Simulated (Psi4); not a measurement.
**HfH4 (SMILES [H][Hf]([H])([H])[H]) at PBE0/def2-TZVP (Cholesky decomposition, core potential, cholesky tolerance 0.001, sweep point 6)**

Aim: the vertical singlet–triplet gap of HfH4 at PBE0/def2-TZVP (Cholesky decomposition, core potential, cholesky tolerance 0.001, sweep point 6), from 2 runs. 

Program for the calculation: Psi4 1.11.

### 1 The structure to begin with

HfH4: 5 atoms, total charge 0, spin state singlet. SMILES: `[H][Hf]([H])([H])[H]`. The shape comes from GFN2-xTB, which is rough for such elements, and wasn't checked as a minimum.

Bond lengths: Hf1–H2 1.864 Å, Hf1–H3 1.863 Å, Hf1–H4 1.864 Å, Hf1–H5 1.864 Å. Angles: H2–Hf1–H3 109.5°, H2–Hf1–H4 109.5°, H2–Hf1–H5 109.4°, H3–Hf1–H4 109.5°, H3–Hf1–H5 109.5°, H4–Hf1–H5 109.5°.

### 2 The energy at PBE0/def2-TZVP (Cholesky decomposition, core potential, cholesky tolerance 0.001, sweep point 6)

File input.inp:

```
memory 1.6 GB

molecule molecule1 {
  0 1
  Hf     0.000070     0.000180    -0.000140
  H      0.010430    -0.017760     1.863600
  H      1.753220     0.010280    -0.631130
  H     -0.886000     1.525370    -0.601880
  H     -0.877720    -1.518080    -0.630450
  units angstrom
  symmetry c1
}

set basis def2-TZVP
set puream true
set scf_type cd
set dft_radial_points 99
set dft_spherical_points 590
set cholesky_tolerance 0.001

E, wfn = energy('pbe0', return_wfn=True)
```

On the command line:

```
$ psi4 -i input.inp -o input.out -n 1
```

input.out:

```text
[...]
    !!!  WARNING: ECP capability is in beta. Please check occupations closely.  !!!
[...]
  Running in c1 symmetry.
[...]
  Nuclear repulsion =   14.673090977386636
[...]
  Multiplicity = 1
[...]
  Nalpha       = 8
  Nbeta        = 8
[...]
    Number of basis functions: 64
[...]
   @RKS iter   1:   -50.27547353269419   -5.29111e-01   2.96134e-03 ADIIS/DIIS
[...]
   @RKS iter   7:   -50.30432775180243   -2.79192e-08   4.14440e-07 DIIS
[...]
    Orbital Energies [Eh]
    ---------------------
    Doubly Occupied:
       1A     -2.531195     2A     -1.360050     3A     -1.360036
       4A     -1.360034     5A     -0.361594     6A     -0.310556
       7A     -0.310522     8A     -0.310503
[...]
  @RKS Final Energy:   -50.30432775180243
   => Energetics <=
    Nuclear Repulsion Energy =             14.6730909773866358
    One-Electron Energy =                -110.1945296899470463
    Two-Electron Energy =                  50.8180321734762401
    DFT Exchange-Correlation Energy =      -5.6009212127182657
    Empirical Dispersion Energy =           0.0000000000000000
    VV10 Nonlocal Energy =                  0.0000000000000000
    Total Energy =                        -50.3043277518024325
[...]
 Multipole Moments:
 ------------------------------------------------------------------------------------
     Multipole            Electronic (a.u.)      Nuclear  (a.u.)        Total (a.u.)
 ------------------------------------------------------------------------------------
 L = 1.  Multiply by 2.5417464519 to convert [e a0] to [Debye]
 Dipole X            :          0.0012786           -0.0006034            0.0006751
 Dipole Y            :          0.0020418           -0.0015689            0.0004729
 Dipole Z            :         -0.0010052            0.0012069            0.0002016
 Magnitude           :                                                    0.0008486
[...]
```

Run time: 8.7 s. Hardware: 1 thread of Intel Xeon Platinum 8259CL at 2.50GHz (Skylake/Cascade Lake), shared host; peak memory 0.71 GiB.

### 3 The triplet, same level

File input.dat:

```
memory 1600 MB

molecule m {
  0 3
  Hf     0.000070     0.000180    -0.000140
  H      0.010430    -0.017760     1.863600
  H      1.753220     0.010280    -0.631130
  H     -0.886000     1.525370    -0.601880
  H     -0.877720    -1.518080    -0.630450
  units angstrom
  symmetry c1
}

set reference uks
set puream true
set scf_type cd
set dft_radial_points 99
set dft_spherical_points 590
set cholesky_tolerance 0.001
set maxiter 150

e_tot, wfn = energy("pbe0/def2-TZVP", return_wfn=True)
print_variables()
```

On the command line:

```
$ psi4 -i input.dat -o output.dat -n 1
```

output.dat:

```text
[...]
    !!!  WARNING: ECP capability is in beta. Please check occupations closely.  !!!
[...]
  Running in c1 symmetry.
[...]
  Nuclear repulsion =   14.673090977386636
[...]
  Multiplicity = 3
[...]
  Nalpha       = 9
  Nbeta        = 7
[...]
    Number of basis functions: 64
[...]
   @UKS iter   1:   -50.10628115141210   -3.59919e-01   3.37781e-03 DIIS/ADIIS
[...]
   @UKS iter  36:   -50.15434834773866   -1.23359e-07   7.91664e-07 DIIS
[...]
   @S^2 Observed:                2.009496021E+00
[...]
    Orbital Energies [Eh]
    ---------------------
    Alpha Occupied:
       1A     -2.497792     2A     -1.343934     3A     -1.334097
       4A     -1.327507     5A     -0.414348     6A     -0.381790
       7A     -0.307153     8A     -0.283261     9A     -0.166990
    Alpha Virtual:
      10A     -0.074584    11A     -0.046674    12A     -0.043434
      13A     -0.042085    14A      0.049289    15A      0.104298
      16A      0.130567    17A      0.142065    18A      0.149552
      19A      0.171807    20A      0.175770    21A      0.214358
      22A      0.215972    23A      0.220749    24A      0.317037
      25A      0.326435    26A      0.361691    27A      0.387732
[...]
  @UKS Final Energy:   -50.15434834773866
   => Energetics <=
    Nuclear Repulsion Energy =             14.6730909773866358
    One-Electron Energy =                -110.3427162023828316
    Two-Electron Energy =                  51.1102258145439805
    DFT Exchange-Correlation Energy =      -5.5949489372864472
    Empirical Dispersion Energy =           0.0000000000000000
    VV10 Nonlocal Energy =                  0.0000000000000000
    Total Energy =                        -50.1543483477386616
[...]
 Multipole Moments:
 ------------------------------------------------------------------------------------
     Multipole            Electronic (a.u.)      Nuclear  (a.u.)        Total (a.u.)
 ------------------------------------------------------------------------------------
 L = 1.  Multiply by 2.5417464519 to convert [e a0] to [Debye]
 Dipole X            :          0.5383330           -0.0006034            0.5377296
 Dipole Y            :         -0.0003146           -0.0015689           -0.0018835
 Dipole Z            :          0.3724876            0.0012069            0.3736945
 Magnitude           :                                                    0.6548315
[...]
```

Wall time 41 s (1 thread of Intel Xeon Platinum 8259CL at 2.50GHz (Skylake/Cascade Lake), shared host); peak memory 0.72 GiB.

### 4 Summary of results

At PBE0/def2-TZVP (Cholesky decomposition, core potential, cholesky tolerance 0.001, sweep point 6):

| quantity | value |
| --- | --- |
| singlet: total energy | -50.30433 Eh |
| singlet: dipole moment | 0.00 D |
| singlet: HOMO energy | -8.45 eV |
| singlet: LUMO energy | -2.11 eV |
| singlet: HOMO–LUMO gap | 6.34 eV |
| triplet: total energy | -50.15435 Eh |
| triplet: dipole moment | 1.66 D |
| triplet: HOMO energy (highest over α and β) | -4.54 eV |
| triplet: ⟨S²⟩ | 2.009 |
| vertical energy of the triplet above the singlet | 4.081 eV |

What this shows: At this shape the triplet lies 4.08 eV (94 kcal/mol) above the singlet.
